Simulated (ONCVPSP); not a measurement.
# An ONCV potential for Cu, from input to tests

Task: generate the file, and judge it by its errors in other configurations, its logarithmic derivatives, its ghosts and its cutoff.

Program: ONCVPSP 4.0.1.1 (patched build). Reference atom: PBE, scalar-relativistic, spherical and spin-unpolarised. All values are calculated.

## (1) Settings

The settings as typed:

```json
{"element": "copper (Cu, Z = 29)", "type": "optimised norm-conserving Vanderbilt (ONCV)", "frozen core": "[Ar]", "valence charge": "11", "reference configuration": "3d10 4s1", "partial waves": "4s: rc 2.30 bohr, ncon 4, nbas 7, qcut 2.8 1/bohr, 3 projectors, debl 0.6 Ha; p scattering state at 0.34 Ha: rc 2.10 bohr, ncon 3, nbas 7, qcut 3.3 1/bohr, 2 projectors, debl 0.6 Ha; 3d: rc 1.50 bohr, ncon 4, nbas 9, qcut 12.8 1/bohr, 3 projectors, debl 2.4 Ha; f scattering state at 0.03 Ha: rc 2.05 bohr, ncon 4, nbas 8, qcut 4.7 1/bohr, 2 projectors, debl 0.4 Ha", "local potential": "polynomial inside 1.45 bohr (lpopt 5, dvloc0 -1 Ha)", "core correction": "Teter function, fcfact 5, rcfact 1.2"}
```

## (2) The generation run

Cu.dat

```
# ATOM AND REFERENCE CONFIGURATION
# atsym  z   nc   nv     iexc    psfile
  Cu 29.00    5    2        4      upf
#
#   n    l    f
    1    0    2.00
    2    0    2.00
    2    1    6.00
    3    0    2.00
    3    1    6.00
    3    2   10.00
    4    0    1.00
#
# PSEUDOPOTENTIAL AND OPTIMIZATION
# lmax
    3
#
#   l,   rc,      ep,       ncon, nbas, qcut
    0    2.30    0.00    4    7    2.80
    1    2.10    0.34    3    7    3.30
    2    1.50    0.00    4    9   12.80
    3    2.05    0.03    4    8    4.70
#
# LOCAL POTENTIAL
# lloc, lpopt,  rc(5),   dvloc0
    4    5    1.45   -1.00
#
# VANDERBILT-KLEINMAN-BYLANDER PROJECTORs
# l, nproj, debl
    0    3    0.60
    1    2    0.60
    2    3    2.40
    3    2    0.40
#
# MODEL CORE CHARGE
# icmod, fcfact, rcfact
    3    5.00    1.20
#
# LOG DERIVATIVE ANALYSIS
# epsh1, epsh2, depsh
   -2.00    5.00    0.02
#
# OUTPUT GRID
# rlmax, drl
    6.00    0.01
#
# TEST CONFIGURATIONS
# ncnf
    4
# nvcnf
#   n    l    f
    2
    3    2   10.00
    4    0    0.00
#
    2
    3    2    9.00
    4    0    0.00
#
    2
    3    2    8.00
    4    0    0.00
#
    2
    3    2    9.00
    4    0    1.00
#
```

Launch:

```bash
oncvpsp.x < Cu.dat > Cu.out
```

Output in Cu.out (without the consistency checks and plot data):

```text
ONCVPSP  (Optimized Norm-Conservinng Vanderbilt PSeudopotential)
scalar-relativistic version 4.0.1.1, modified

#   n    l    f        energy (Ha)
    1    0    2.00    -3.2527452E+02
    2    0    2.00    -3.9045224E+01
    2    1    6.00    -3.3698282E+01
    3    0    2.00    -4.2152924E+00
    3    1    6.00    -2.6512387E+00
    3    2   10.00    -1.8516466E-01
    4    0    1.00    -1.6941097E-01

Reference configufation results
  iterations    31
  all-electron total energy (Ha)   -1.65484922D+03

Begin loop to  construct optimized pseudo wave functions
and semi-local pseudopoentials for all angular momenta

   Wellstate for l =  0  n =  5
     eigenvalue =   0.4306
     asymptotic potential =   0.9306
     half-point radius =  5.3887

   Wellstate for l =  0  n =  6
     eigenvalue =   1.0306
     asymptotic potential =   1.5306
     half-point radius =  5.8764

Calculating optimized projector #   1

 for l=   0

    Fraction of norm inside rc  0.345082
    Optimizing pswf for qcut=   2.80 a_B^-1,  ecut=   3.92 Ha
    Residual kinetic energy error=  1.93D-03 Ha

    Energy error per electron        Cutoff
         Ha          eV             Ha
         0.01000     0.27211        2.36
         0.00100     0.02721        5.43
         0.00010     0.00272       19.56
         0.00001     0.00027       23.88

Calculating optimized projector #   2

 for l=   0

    Fraction of norm inside rc  0.211817
    Optimizing pswf for qcut=   2.80 a_B^-1,  ecut=   3.92 Ha
    Residual kinetic energy error=  3.51D-03 Ha

    Energy error per electron        Cutoff
         Ha          eV             Ha
         0.01000     0.27211        3.10
         0.00100     0.02721        5.47
         0.00010     0.00272       16.20
         0.00001     0.00027       28.36

Calculating optimized projector #   3

 for l=   0

    Fraction of norm inside rc  0.126105
    Optimizing pswf for qcut=   2.80 a_B^-1,  ecut=   3.92 Ha
    Residual kinetic energy error=  7.11D-03 Ha

    Energy error per electron        Cutoff
         Ha          eV             Ha
         0.01000     0.27211        3.68
         0.00100     0.02721        5.91
         0.00010     0.00272       13.32
         0.00001     0.00027       32.01

   Wellstate for l =  1  n =  5
     eigenvalue =   0.3400
     asymptotic potential =   0.8400
     half-point radius =  7.8184

   Wellstate for l =  1  n =  5
     eigenvalue =   0.9400
     asymptotic potential =   1.4400
     half-point radius =  4.3682

Calculating optimized projector #   1

 for l=   1

    Fraction of norm inside rc  0.120587
    Optimizing pswf for qcut=   3.30 a_B^-1,  ecut=   5.45 Ha
    Residual kinetic energy error=  2.45D-04 Ha

    Energy error per electron        Cutoff
         Ha          eV             Ha
         0.01000     0.27211        1.21
         0.00100     0.02721        3.60
         0.00010     0.00272        8.72
         0.00001     0.00027       33.86

Calculating optimized projector #   2

 for l=   1

    Fraction of norm inside rc  0.232141
    Optimizing pswf for qcut=   3.30 a_B^-1,  ecut=   5.45 Ha
    Residual kinetic energy error=  1.06D-03 Ha

    Energy error per electron        Cutoff
         Ha          eV             Ha
         0.01000     0.27211        3.14
         0.00100     0.02721        5.62
         0.00010     0.00272       41.08
         0.00001     0.00027       67.64

   Wellstate for l =  2  n =  5
     eigenvalue =   2.2148
     asymptotic potential =   2.7148
     half-point radius =  3.4210

   Wellstate for l =  2  n =  6
     eigenvalue =   4.6148
     asymptotic potential =   5.1148
     half-point radius =  3.1720

Calculating optimized projector #   1

 for l=   2

    Fraction of norm inside rc  0.816690
    Optimizing pswf for qcut=  12.79 a_B^-1,  ecut=  81.81 Ha
    Residual kinetic energy error=  1.12D-05 Ha

    Energy error per electron        Cutoff
         Ha          eV             Ha
         0.01000     0.27211       47.30
         0.00100     0.02721       56.70
         0.00010     0.00272       64.85
         0.00001     0.00027      111.28

Calculating optimized projector #   2

 for l=   2

    Fraction of norm inside rc  0.106148
    Optimizing pswf for qcut=  12.79 a_B^-1,  ecut=  81.81 Ha
    Residual kinetic energy error=  6.39D-08 Ha

    Energy error per electron        Cutoff
         Ha          eV             Ha
         0.01000     0.27211       45.16
         0.00100     0.02721       55.79
         0.00010     0.00272       64.19
         0.00001     0.00027       70.89

Calculating optimized projector #   3

 for l=   2

    Fraction of norm inside rc  0.127290
    Optimizing pswf for qcut=  12.79 a_B^-1,  ecut=  81.81 Ha
    Residual kinetic energy error=  5.11D-07 Ha

    Energy error per electron        Cutoff
         Ha          eV             Ha
         0.01000     0.27211       50.01
         0.00100     0.02721       60.69
         0.00010     0.00272       68.78
         0.00001     0.00027       75.03

   Wellstate for l =  3  n =  4
     eigenvalue =   0.0300
     asymptotic potential =   0.5300
     half-point radius = 78.8932

   Wellstate for l =  3  n =  5
     eigenvalue =   0.4300
     asymptotic potential =   0.9300
     half-point radius = 12.2818

Calculating optimized projector #   1

 for l=   3

    Fraction of norm inside rc  0.000000
    Optimizing pswf for qcut=   4.71 a_B^-1,  ecut=  11.07 Ha
    Residual kinetic energy error=  2.05D-04 Ha

    Energy error per electron        Cutoff
         Ha          eV             Ha
         0.01000     0.27211        0.00
         0.00100     0.02721        0.06
         0.00010     0.00272       88.65

Calculating optimized projector #   2

 for l=   3

    Fraction of norm inside rc  0.002624
    Optimizing pswf for qcut=   4.71 a_B^-1,  ecut=  11.07 Ha
    Residual kinetic energy error=  3.77D-05 Ha

    Energy error per electron        Cutoff
         Ha          eV             Ha
         0.01000     0.27211        0.89
         0.00100     0.02721        1.80
         0.00010     0.00272        6.28
         0.00001     0.00027       16.95

Construct Vanderbilt / Kleinmman-Bylander projectors

B matrix Hermiticity error, ll=   0
   1   2    1.9922E-05
   1   3   -3.8411E-05
   2   3    1.9566E-05

  Orthonormal projector coefficients  1.6736E+01  5.9090E+00  8.5428E-01

B matrix Hermiticity error, ll=   1
   1   2   -1.7675E-05

  Orthonormal projector coefficients  3.6192E+00  6.2194E-01

B matrix Hermiticity error, ll=   2
   1   2   -2.3475E-04
   1   3    3.4541E-04
   2   3    1.3971E-04

  Orthonormal projector coefficients -1.6464E+01 -7.4106E+00 -1.3592E+00

B matrix Hermiticity error, ll=   3
   1   2    2.4143E-10

  Orthonormal projector coefficients -2.0835E+01 -3.2106E+00

Model core correction analysis
  based on d2Exc/dn_idn_j

d2excae - all-electron derivatives

   -2.460790D-02   -7.274296D-03
   -7.272240D-03   -3.482237D-02

d2excps - pseudofunction derivatives with no core correction

   -3.859793D-02   -7.946190D-03
   -7.943592D-03   -3.565167D-02

rms 2nd derivative error    7.023369E-03

rmatch, rhocmatch    0.7047   24.2469

Teter function model core charge with specified parameters

d2excps - pseudofunction derivatives with core correction

   -3.145844D-02   -7.835004D-03
   -7.832389D-03   -3.563871D-02

rms 2nd derivative error    3.472191E-03

Pseudoatom total energy  -48.180950

Diagnostic tests using Vanderbilt-Kleinman-Bylander pseudopotentials
  1 or more projectors used as specified by nproj input data

   l    rcore       rmatch      e in        delta e   norm test  slope test

   0   2.3034987   2.3734379  -0.1694110  -0.0000005   1.0000163   1.0000340
   0   2.3034987   2.3734379   0.4305890   0.0000004   1.0000781   1.0000781
   0   2.3034987   2.3734379   1.0305890   0.0000001   1.0001253   1.0001253

   1   2.1058055   2.1697423   0.3400000   0.0000670   0.9999915   0.9999915
   1   2.1058055   2.1697423   0.9400000   0.0001508   1.0000496   1.0000496

   2   1.5063689   1.5521055  -0.1851647  -0.0000033   1.0001351   1.0001405
   2   1.5063689   1.5521055   2.2148353   0.0000413   1.0002227   1.0002227
   2   1.5063689   1.5521055   4.6148353   0.0000485   1.0003308   1.0003308

   3   2.0560153   2.1184403   0.0300000   0.0000064   1.0000472   1.0000472
   3   2.0560153   2.1184403   0.4300000   0.0000099   1.0000131   1.0000131

 Testing for bound ghosts
   n   l    E NL Schr. Eq   E Basis Diag.   E Cutoff

   1   0       -0.169411       -0.163851     49.13

   2   1       -0.025620        0.028546     49.76

   3   2       -0.185168       -0.182485    244.36

       3                       -0.065801     90.66  WARNING - GHOST(-)

 Testing for highly-localized positive-energy ghosts
       l    <radius>/rc     E Basis Diag.   E Cutoff

       0        0.374121        3.156764     49.13  WARNING - GHOST(+)

       0        0.229490       26.511204     49.13  WARNING - GHOST(+)

Test configuration 0

   n   l     f        eae           eps        diff
   1   0  2.0000 -325.27451999
   2   0  2.0000  -39.04522397
   2   1  6.0000  -33.69828223
   3   0  2.0000   -4.21529237
   3   1  6.0000   -2.65123870
   3   2 10.0000   -0.18516466   -0.18516793   -3.27D-06
   4   0  1.0000   -0.16941097   -0.16941148   -5.15D-07

    Total energies and differences
      AE_ref= -1.65484922D+03  AE_tst= -1.65484922D+03  dif=  0.00D+00
      PS_ref= -4.81809498D+01  PS_tst= -4.81809498D+01  dif= -1.67D-11
      PSP excitation error=  1.67D-11

Test configuration 1

   n   l     f        eae           eps        diff
   1   0  2.0000 -325.59186900
   2   0  2.0000  -39.35290449
   2   1  6.0000  -34.00678728
   3   0  2.0000   -4.53200588
   3   1  6.0000   -2.96913099
   3   2 10.0000   -0.50194273   -0.50052983    1.41D-03

    Total energies and differences
      AE_ref= -1.65484922D+03  AE_tst= -1.65454971D+03  dif=  3.00D-01
      PS_ref= -4.81809498D+01  PS_tst= -4.78817915D+01  dif=  2.99D-01
      PSP excitation error=  3.55D-04

Test configuration 2

   n   l     f        eae           eps        diff
   1   0  2.0000 -326.21755518
   2   0  2.0000  -39.99094519
   2   1  6.0000  -34.64342349
   3   0  2.0000   -5.15541721
   3   1  6.0000   -3.58743895
   3   2  9.0000   -1.08881248   -1.08871902    9.35D-05

    Total energies and differences
      AE_ref= -1.65484922D+03  AE_tst= -1.65376575D+03  dif=  1.08D+00
      PS_ref= -4.81809498D+01  PS_tst= -4.70989489D+01  dif=  1.08D+00
      PSP excitation error=  1.47D-03

Test configuration 3

psatom: WARNING lschvkbb convergence error n,l,iter=   3   2   3
ea(ii),et,emin,emax -1.851679E-01 -2.036847E-01 -2.036847E-01 -2.036847E-01
run_config: WARNING for fully non-local PS atom, stg. 1
 WARNING no output for configuration 4

Test configuration 4

   n   l     f        eae           eps        diff
   1   0  2.0000 -325.81263456
   2   0  2.0000  -39.59730067
   2   1  6.0000  -34.24885343
   3   0  2.0000   -4.75494132
   3   1  6.0000   -3.18662909
   3   2  9.0000   -0.69298089   -0.69468187   -1.70D-03
   4   0  1.0000   -0.49961358   -0.49866987    9.44D-04

    Total energies and differences
      AE_ref= -1.65484922D+03  AE_tst= -1.65442365D+03  dif=  4.26D-01
      PS_ref= -4.81809498D+01  PS_tst= -4.77548442D+01  dif=  4.26D-01
      PSP excitation error= -5.35D-04
```

Wall time 7.5 s (1 thread of Neoverse-N1, shared host).

All-electron and pseudo partial waves u(r) = r·R(r), from the program's wave files:

```
r (bohr)    4s AE   4s PS   3d AE   3d PS
   0.115   0.1168  0.0170  0.1391  0.0232
   0.230   0.0874  0.0361  0.4742  0.1616
   0.345  -0.1100  0.0588  0.7561  0.4355
   0.460  -0.2331  0.0855  0.9155  0.7561
   0.575  -0.2462  0.1160  0.9702  0.9990
   0.690  -0.1832  0.1495  0.9578  1.0925
   0.805  -0.0817  0.1854  0.9095  1.0505
   0.920   0.0321  0.2237  0.8455  0.9389
   1.035   0.1433  0.2647  0.7770  0.8199
   1.150   0.2444  0.3091  0.7096  0.7229
   1.265   0.3324  0.3567  0.6463  0.6486
   1.380   0.4065  0.4066  0.5880  0.5880
   1.495   0.4672  0.4564  0.5349  0.5349
   1.610   0.5157  0.5032  0.4870  0.4870
   1.725   0.5532  0.5437  0.4439  0.4439
   1.840   0.5811  0.5757  0.4051  0.4050
   1.955   0.6006  0.5985  0.3702  0.3701
   2.070   0.6131  0.6126  0.3387  0.3386
   2.185   0.6194  0.6194  0.3102  0.3102
   2.300   0.6206  0.6206  0.2845  0.2845
   2.415   0.6175  0.6175  0.2612  0.2612
   2.530   0.6107  0.6107  0.2400  0.2400
   2.645   0.6010  0.6010  0.2208  0.2207
   2.760   0.5889  0.5889  0.2032  0.2032
   2.875   0.5748  0.5748  0.1872  0.1872
   2.990   0.5591  0.5591  0.1726  0.1725
```

Densities times 4π (e/bohr³); a dash where the program caps the true core:

```
r (bohr)  pseudo valence  true core  model core
   0.115            0.43          –       114.3
   0.345           15.96      105.1          71
   0.575           30.23      39.34       26.07
   0.805           17.09      15.21        4.95
   1.035           6.341      4.514      0.3232
   1.265           2.708      1.246   2.789e-05
   1.495           1.373     0.3404    0.001622
   1.725          0.7614    0.09387   1.882e-05
   1.955          0.4522    0.02633   6.273e-05
   2.185          0.2819   0.007517   5.456e-06
   2.415          0.1823   0.002181   4.508e-06
   2.645          0.1213  0.0006424           0
   2.875         0.08236  0.0001916           0
```

## (3) Transferability, from the output's test configurations

1 test gave no usable energy difference (3d8 4s0).

The tests as a table, with energies relative to 3d10 4s1.

```tsv
valence configuration	charge	ΔE all-electron (eV)	error AE − PS (meV)
3d10 4s0	+1	8.150	+9.7
3d9 4s0	+2	29.483	+40
3d9 4s1	+1	11.580	-15
```

## (4) Scattering by logarithmic derivatives

Taken from the files of the generation run. The phase is arctan(r·R′/R) of the radial function R, unwrapped, with energies in Ha. A pole is an energy at which the radial function vanishes at the test radius. The pseudo phase is shifted by a multiple of π to meet the all-electron one at the reference energy. Levels narrower than the energy grid can be missing from the poles. The last column is the largest difference on the grid between −0.5 and +0.5 Ha.

| channel | radius (bohr) | reference (Ha) | poles AE | poles PS | window around the reference with phases within 0.05 rad (Ha) | largest difference near zero (rad) |
| --- | --- | --- | --- | --- | --- | --- |
| s | 2.33 | -0.17 | 1.03 | 1.03, 3.14 | below 2.7 | 0.000 |
| p | 2.13 | 0.34 | 2.18 | 2.15, 4.22 | below 2.9 | 0.002 |
| d | 1.52 | -0.19 | 0.28 | 0.28 | the whole range | 0.000 |
| f | 2.08 | 0.03 | 3.82 | -0.06, 4.30 | -0.1 to 3.9 | 3.142 |

Phases (rad) along the scan:

```
E (Ha)    f AE    f PS    s AE    s PS
 -1.98   1.333   4.474   1.248   1.248
 -1.62   1.315   4.456   1.186   1.186
 -1.26   1.292   4.434   1.079   1.079
 -0.90   1.264   4.406   0.852   0.852
 -0.54   1.228   4.369   0.228   0.228
 -0.18   1.177   4.318  -0.799  -0.799
  0.18   1.102   1.102  -1.254  -1.254
  0.54   0.983   0.983  -1.438  -1.438
  0.90   0.767   0.767  -1.542  -1.542
  1.26   0.331   0.335  -1.619  -1.619
  1.62  -0.377  -0.363  -1.693  -1.693
  1.98  -0.922  -0.903  -1.785  -1.785
  2.34  -1.198  -1.177  -1.938  -1.941
  2.70  -1.346  -1.323  -2.323  -2.363
  3.06  -1.440  -1.413  -3.449  -4.045
  3.42  -1.509  -1.474  -4.188  -7.172
  3.78  -1.565  -1.520  -4.419  -7.521
  4.14  -1.619  -1.556  -4.523  -7.644
  4.50  -1.679  -1.588  -4.583  -7.712
  4.86  -1.760  -1.617  -4.625  -7.756
```

## (5) Plane-wave cutoff and ghosts

Read off the output, the cutoffs (Ha) at which the residual kinetic energy of the hardest occupied pseudo-wave falls to 1 and 0.1 mHa per electron: 57 Ha and 65 Ha.

The program's own ghost test: GHOST(-) flagged for f at -1.79 eV; GHOST(+) flagged for s at 85.9 eV, s at 721.4 eV.

Cutoff (Ha) at which the first wave of each channel reaches a given error (Ha per electron):

```
  error     s    p     d     f
1.0e-02   2.4  1.2  47.3   0.0
3.2e-03   3.5  1.7  52.2   0.0
1.0e-03   5.4  3.6  56.7   0.1
3.2e-04  15.5  5.2  60.9   0.1
1.0e-04  19.6  8.7  64.9  88.7
```

## (6) Results

| quantity | value |
| --- | --- |
| cutoffs for 1 and 0.1 mHa per electron, occupied waves | 57 Ha and 65 Ha |
| bound ghosts | f at -1.79 eV |
| GHOST(+) flags | s at 86 eV, s at 721 eV |
| largest test error (AE − PS) | +40 meV, for 3d9 4s0 (1 test unsolved) |
| largest phase difference near zero energy, channels read | 3.142 rad |
| rms error of d²Exc/dn², without and with the model core | 7.02 and 3.47 mHa |

A bound ghost (f) makes it unfit for use: electrons can fall into a state that the atom doesn't have. The worst unpolarised test, 3d9 4s0, is off by 40 meV on 29.5 eV; by total energies transferability rates as fair where solved. Of the tests 1 gave no usable energy difference, which is a warning in itself. By its cutoff, 57 Ha for the looser tolerance, it is hard. At the looser tolerance the 3d wave is the slowest; 4s needs 5 Ha. Near zero energy the largest phase difference among the channels read is 3.14 rad, in the f channel. A step near π is an extra or missing state, not a misfit of shape. The pseudo curves have a pole with no partner nearby in the atom's: f at -0.06 Ha. The program also flags highly localised states, GHOST(+) (s). All of this concerns the isolated atom, not yet a solid.
